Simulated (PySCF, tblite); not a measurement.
# C₂H₉BrSi₂: geometry, infrared bands and NMR shifts

What infrared bands and NMR shifts should C₂H₉BrSi₂ (`[SiH3]C([SiH3])CBr`) show?

Computed with tblite 0.8.0 and PySCF 2.14.0, with density-fitted response routines of our own, on a single molecule in the gas phase. Atoms are numbered from 0 throughout.

## Step 1: Starting geometry

14 atoms, charge 0, multiplicity 1; geometry from: force field or distance geometry start.

Bonds of the start (Å): Si0–C1 1.85, C1–Si2 1.86, C1–C3 1.51, C3–Br4 1.95, Si0–H5 1.47, Si0–H6 1.45, Si0–H7 1.48, C1–H8 1.14, Si2–H9 1.44, Si2–H10 1.50, Si2–H11 1.50, C3–H12 1.09, C3–H13 1.09.

## Step 2: Optimising the geometry with GFN2-xTB

Job settings and geometry (Å):

```
{"job": {"kind": "relax", "xc": "GFN2-xTB", "basis": "xTB"}, "charge": 0, "multiplicity": 1}
Si     1.725800     0.073100     0.210700
C     -0.119600     0.094600     0.350800
Si    -0.957500    -1.505300    -0.081800
C     -0.780700     1.193500    -0.452900
Br    -0.100600     2.892800     0.209500
H      2.324900     0.157600     1.547200
H      2.277200    -1.099200    -0.440900
H      2.156500     1.312700    -0.483500
H     -0.328900     0.264000     1.455300
H     -0.219400    -2.692700     0.263400
H     -2.237300    -1.511600     0.696500
H     -1.325000    -1.450400    -1.531200
H     -0.569200     1.131500    -1.522400
H     -1.847000     1.139100    -0.242800
```

Launch:

```console
> OMP_NUM_THREADS=1 python probes_run.py task.json out
```

The driver reads the jobs from task.json and runs them one after another.

Log:

```text
step      E/eV     max force
  0    -446.07902    1.871
  1    -446.19548    0.847
  2    -446.24838    0.617
  3    -446.27435    0.441
  4    -446.30000    0.348
  5    -446.30935    0.208
  6    -446.31653    0.254
  7    -446.32245    0.200
  8    -446.32842    0.213
  9    -446.33315    0.181
 10    -446.33595    0.109
 11    -446.33737    0.083
 12    -446.33849    0.089
 13    -446.33951    0.076
 14    -446.34040    0.093
 15    -446.34122    0.081
 16    -446.34207    0.072
 17    -446.34291    0.069
 18    -446.34368    0.073
 19    -446.34447    0.071
 20    -446.34547    0.094
 21    -446.34678    0.114
 22    -446.34823    0.100
 23    -446.34942    0.081
 24    -446.35022    0.078
 25    -446.35080    0.076
 26    -446.35130    0.055
 27    -446.35174    0.045
 28    -446.35218    0.057
 29    -446.35269    0.081
 30    -446.35325    0.078
 31    -446.35376    0.052
 32    -446.35418    0.050
 33    -446.35459    0.052
 34    -446.35509    0.077
 35    -446.35571    0.075
 36    -446.35629    0.062
 37    -446.35673    0.060
 38    -446.35714    0.056
 39    -446.35771    0.074
 40    -446.35851    0.086
 41    -446.35945    0.091
 42    -446.36042    0.122
 43    -446.36157    0.128
 44    -446.36317    0.105
 45    -446.36525    0.155
 46    -446.36733    0.150
 47    -446.36896    0.113
 48    -446.36986    0.082
 49    -446.37022    0.124
 50    -446.37129    0.061
 51    -446.37172    0.056
 52    -446.37247    0.060
 53    -446.37282    0.068
 54    -446.37350    0.054
 55    -446.37387    0.033
 56    -446.37404    0.021
 57    -446.37411    0.020
 58    -446.37417    0.017
 59    -446.37426    0.017
 60    -446.37439    0.024
 61    -446.37453    0.025
 62    -446.37465    0.026
 63    -446.37478    0.024
 64    -446.37492    0.024
 65    -446.37509    0.025
 66    -446.37524    0.027
 67    -446.37537    0.024
 68    -446.37550    0.026
 69    -446.37571    0.040
 70    -446.37603    0.050
 71    -446.37635    0.041
 72    -446.37660    0.035
 73    -446.37679    0.034
 74    -446.37701    0.047
 75    -446.37744    0.079
 76    -446.37823    0.104
 77    -446.37925    0.130
 78    -446.38032    0.084
 79    -446.38163    0.064
 80    -446.38128    0.121
 81    -446.38261    0.072
 82    -446.38315    0.060
 83    -446.38828    0.306
 84    -446.39232    0.149
 85    -446.39546    0.122
 86    -446.39176    0.339
 87    -446.39924    0.105
 88    -446.40052    0.113
 89    -446.40365    0.189
 90    -446.40638    0.119
 91    -446.41086    0.101
 92    -446.41483    0.068
 93    -446.41620    0.054
 94    -446.41663    0.048
 95    -446.41708    0.049
 96    -446.41737    0.047
 97    -446.41794    0.053
 98    -446.41882    0.051
 99    -446.41970    0.090
100    -446.42037    0.054
101    -446.42111    0.068
102    -446.42172    0.051
103    -446.42213    0.058
104    -446.42303    0.044
105    -446.42378    0.062
106    -446.42533    0.086
107    -446.42621    0.068
108    -446.42666    0.042
109    -446.42687    0.037
110    -446.42710    0.040
111    -446.42741    0.062
112    -446.42787    0.069
113    -446.42842    0.057
114    -446.42887    0.039
115    -446.42916    0.033
116    -446.42934    0.035
117    -446.42953    0.027
118    -446.42972    0.031
119    -446.42989    0.027
120    -446.43006    0.037
121    -446.43022    0.038
122    -446.43035    0.025
123    -446.43043    0.018
124    -446.43048    0.015
125    -446.43052    0.016
126    -446.43056    0.015
127    -446.43061    0.014
128    -446.43067    0.014
129    -446.43071    0.016
130    -446.43075    0.015
131    -446.43077    0.009
```

Relaxation path: (not every step is listed)

| step | energy from step 0 (eV) | largest force (eV/Å) |
| --- | --- | --- |
| 0 | 0.0000 | 1.8707 |
| 1 | -0.1165 | 0.8471 |
| 2 | -0.1694 | 0.6175 |
| 3 | -0.1953 | 0.4406 |
| 4 | -0.2210 | 0.3479 |
| 5 | -0.2303 | 0.2085 |
| 6 | -0.2375 | 0.2536 |
| 7 | -0.2434 | 0.2000 |
| 8 | -0.2494 | 0.2133 |
| 19 | -0.2654 | 0.0707 |
| 30 | -0.2742 | 0.0781 |
| 41 | -0.2804 | 0.0912 |
| 52 | -0.2935 | 0.0605 |
| 63 | -0.2958 | 0.0241 |
| 74 | -0.2980 | 0.0469 |
| 85 | -0.3164 | 0.1223 |
| 96 | -0.3383 | 0.0466 |
| 107 | -0.3472 | 0.0683 |
| 118 | -0.3507 | 0.0312 |
| 126 | -0.3515 | 0.0153 |
| 127 | -0.3516 | 0.0141 |
| 128 | -0.3517 | 0.0136 |
| 129 | -0.3517 | 0.0157 |
| 130 | -0.3517 | 0.0149 |
| 131 | -0.3517 | 0.0093 |

Close pairs (by a distance rule), those that changed most:

| bond | before (Å) | after (Å) | change (Å) |
| --- | --- | --- | --- |
| Si0–C1 | 1.851 | 1.915 | +0.064 |
| C1–Si2 | 1.857 | 1.911 | +0.053 |
| C1–H8 | 1.137 | 1.096 | -0.041 |
| Si2–H11 | 1.496 | 1.463 | -0.033 |
| Si2–H10 | 1.498 | 1.467 | -0.031 |
| Si0–H7 | 1.485 | 1.465 | -0.020 |
| C3–Br4 | 1.947 | 1.966 | +0.020 |
| Si2–H9 | 1.440 | 1.460 | +0.020 |

The final coordinates are the input of the step that follows.

## Step 3: Vibrational analysis with GFN2-xTB

Job settings and geometry (Å):

```
{"job": {"kind": "ir", "xc": "GFN2-xTB", "basis": "xTB"}, "charge": 0, "multiplicity": 1}
Si     1.763472     0.077071     0.134053
C     -0.127753     0.041585     0.432488
Si    -0.982355    -1.518587    -0.264335
C     -0.805130     1.261419    -0.138907
Br    -0.082112     2.945282     0.573728
H      2.400991     1.042997     1.025051
H      2.286197    -1.262208     0.398985
H      1.986410     0.446760    -1.265564
H     -0.289212     0.037257     1.516346
H     -0.413845    -2.692959     0.390034
H     -2.419477    -1.434777     0.015526
H     -0.778085    -1.573527    -1.712404
H     -0.668853     1.332512    -1.217422
H     -1.870926     1.296700     0.090254
```

Log:

```text
mode    cm-1     km/mol
  1      52.6      2.40
  2     113.4      1.65
  3     120.7      0.68
  4     155.9      3.09
  5     171.6      0.17
  6     241.3      0.16
  7     294.9      1.92
  8     507.5     23.24
  9     519.1     20.67
 10     523.3     18.84
 11     561.6     66.90
 12     593.7     48.25
 13     662.4     83.07
 14     761.4     17.12
 15     772.0    258.09
 16     779.5    555.98
 17     785.6    103.47
 18     797.0    257.42
 19     809.3    288.14
 20     824.8    129.37
 21     908.2     30.13
 22    1069.8     82.74
 23    1109.3     36.09
 24    1144.9     23.96
 25    1253.0     56.65
 26    1285.3     43.66
 27    1458.0      1.64
 28    2244.2    269.57
 29    2257.7     89.95
 30    2271.6    353.77
 31    2280.5    221.93
 32    2300.7    228.62
 33    2304.0    529.36
 34    2915.5     27.79
 35    2971.2     16.80
 36    2991.3     15.65
```

Which atoms move in the most intense modes:

| cm⁻¹ | km/mol | atoms |
| --- | --- | --- |
| 772 | 258.1 | H7 32 %, H9 23 %, H5 19 %, H11 13 % |
| 780 | 556.0 | H7 20 %, H9 19 %, H10 16 %, H6 15 % |
| 797 | 257.4 | H10 31 %, H11 28 %, H5 13 % |
| 809 | 288.1 | H5 26 %, H6 22 %, H10 12 % |
| 2244 | 269.6 | H10 92 % |
| 2272 | 353.8 | H11 80 %, H7 14 % |
| 2301 | 228.6 | H5 91 % |
| 2304 | 529.4 | H9 85 % |

## Step 4: NMR shieldings: PBE0/pcSseg-1

The job, as its differences from that of step 3:

```diff
@@ -1,2 +1,2 @@
-{"job": {"kind": "ir", "xc": "GFN2-xTB", "basis": "xTB"}, "charge": 0, "multiplicity": 1}
+{"job": {"kind": "nmr", "xc": "PBE0", "basis": "pcSseg-1"}, "charge": 0, "multiplicity": 1}
 Si     1.763472     0.077071     0.134053
```

With the program's defaults for keys left out, this is: GIAO PBE0/pcSseg-1 NMR shielding, non-relativistic, gas phase.

Log:

```text
coarse grid: 52768 points
cycle   1  E = -3233.7783160237  dE = -1.111e+00  |g| = 7.165e-01  |ddm| = 3.333e+00
cycle   2  E = -3233.7809484307  dE = -2.632e-03  |g| = 4.129e-01  |ddm| = 4.962e-01
cycle   3  E = -3233.7986909675  dE = -1.774e-02  |g| = 1.555e-01  |ddm| = 3.724e-01
cycle   4  E = -3233.8043635295  dE = -5.673e-03  |g| = 3.277e-02  |ddm| = 1.639e-01
cycle   5  E = -3233.8045985196  dE = -2.350e-04  |g| = 9.455e-03  |ddm| = 3.847e-02
cycle   6  E = -3233.8046216100  dE = -2.309e-05  |g| = 1.698e-03  |ddm| = 8.993e-03
cycle   7  E = -3233.8046221819  dE = -5.719e-07  |g| = 4.239e-04  |ddm| = 2.119e-03
final grid: 107696 points
cycle   8  E = -3233.8046166099  dE = -2.431e-08  |g| = 5.096e-04  |ddm| = 1.774e-03
cycle   9  E = -3233.8046165870  dE =  2.289e-08  |g| = 6.350e-04  |ddm| = 1.109e-03
cycle  10  E = -3233.8046166470  dE = -5.997e-08  |g| = 7.461e-05  |ddm| = 5.928e-04
cycle  11  E = -3233.8046166484  dE = -1.406e-09  |g| = 1.008e-05  |ddm| = 7.597e-05
cycle  12  E = -3233.8046166484  dE = -2.819e-11  |g| = 1.880e-06  |ddm| = 1.490e-05
converged SCF energy = -3233.8046166484

GIAO shielding tensors (ppm)
atom      isotropic    diamagn.    paramagn.     s11        s22        s33       span
  0 Si     417.206     879.612    -462.406    384.745    402.687    464.187     79.442
  1 C      175.744     255.947     -80.203    159.243    171.277    196.713     37.469
  2 Si     417.556     880.076    -462.520    382.115    400.575    469.977     87.861
  3 C      137.119     245.474    -108.354     97.708    146.551    167.099     69.391
  4 Br    2223.965    3122.741    -898.777   1693.862   2025.483   2952.548   1258.686
  5 H       27.083      28.731      -1.648     22.346     27.314     31.588      9.242
  6 H       27.950      29.399      -1.450     24.117     26.167     33.566      9.448
  7 H       28.012      29.190      -1.178     25.022     25.967     33.048      8.027
  8 H       30.719      32.119      -1.400     26.437     29.931     35.788      9.351
  9 H       27.710      29.262      -1.552     23.889     25.659     33.583      9.694
 10 H       27.814      29.130      -1.316     24.000     25.976     33.465      9.465
 11 H       27.999      29.306      -1.307     24.498     26.413     33.086      8.588
 12 H       28.076      30.010      -1.934     21.260     28.828     34.140     12.881
 13 H       27.623      29.467      -1.844     19.286     29.024     34.558     15.271
```

Wall time 43 s (1 thread of Arm Neoverse N1, shared host); peak memory 0.73 GiB.

The references, computed at this level on geometries of the same kind, shield at (ppm): 1H TMS 31.72, 13C TMS 186.9, 29Si TMS 349.2, 79Br HBr 2622. Their shielding less the atom's gives the shift. The references are single molecules in the gas phase. Atoms listed in one row are averaged.

| atoms | environment | σ (ppm) | δ (ppm) | δ scaled to CDCl3 |
| --- | --- | --- | --- | --- |
| C3 | sp3 CH2 bonded to Br | 137.1 | 49.8 | 31.8 |
| C1 | sp3 CH bonded to 2 Si | 175.7 | 11.2 | 9.0 |
| H5, H6, H7, H9, H10, H11 | hydrogen on a silicon bonded to C | 27.76 | 3.96 | – |
| H12, H13 | hydrogen on an sp3 CH2 bonded to Br | 27.85 | 3.87 | 3.75 |
| H8 | hydrogen on an sp3 CH bonded to 2 Si | 30.72 | 1.00 | 1.05 |
| Si0, Si2 | silicon bonded to C, 3 H | 417.4 | -68.2 | – |
| Br4 | bromine bonded to C | 2224 | 398 | – |

The scaled column applies a straight-line fit of computed shieldings to shifts measured in CDCl3, with any fitted terms for Cl, Br or S neighbours (root-mean-square error 0.16 ppm for H, 1.9 ppm for C).

The run also stored atomic charges by several schemes (e):

| atoms | Mulliken | IAO | Hirshfeld | ESP fit |
| --- | --- | --- | --- | --- |
| Si0, Si2 | 0.51 | 0.59 | 0.30 | 0.28 |
| C1 | -0.80 | -0.64 | -0.20 | -0.10 |
| C3 | -0.17 | -0.27 | -0.05 | -0.69 |
| Br4 | -0.18 | -0.09 | -0.05 | -0.07 |

Mayer bond orders: Si0–C1 0.85, C1–Si2 0.87, C1–C3 1.02, C3–Br4 0.99.

## Step 5: Results

| quantity | value |
| --- | --- |
| strongest single infrared mode (GFN2-xTB) | 780 cm⁻¹, 556 km/mol |
| zero-point energy (GFN2-xTB) | 58.3 kcal/mol |
| 13C shifts against TMS (PBE0/pcSseg-1) | 49.8, 11.2 ppm |
| 1H shifts against TMS (PBE0/pcSseg-1, means over atoms taken as alike) | 3.96, 3.87, 1.00 ppm |
| 29Si shifts against TMS (PBE0/pcSseg-1, means over atoms taken as alike) | -68.2 ppm |
| 79Br shifts against HBr (PBE0/pcSseg-1) | 398 ppm |

What this shows: Relaxing lowered the energy by 0.352 eV in 131 steps; the close pair that moved most is Si0–C1, from 1.851 to 1.915 Å. No mode is imaginary among the 36: a minimum at this level. The strongest single mode, at 780 cm⁻¹, is spread over several atoms, H7, H9, H10, H6 among them. GFN2-xTB is a fitted tight-binding method: band positions and strengths are rough. Its intensities can rank the bands wrongly. C3 stands next to heavy halogen, whose spin-orbit shielding this run leaves out, so the computed shift lies too far downfield, most of all for carbon beside Br or I. At PBE0/pcSseg-1: Shielding is most anisotropic at Br4 (span 1259 ppm, paramagnetic term -899 ppm). Spin-orbit coupling is left out, which matters for shieldings and couplings at and beside the heavy atoms.
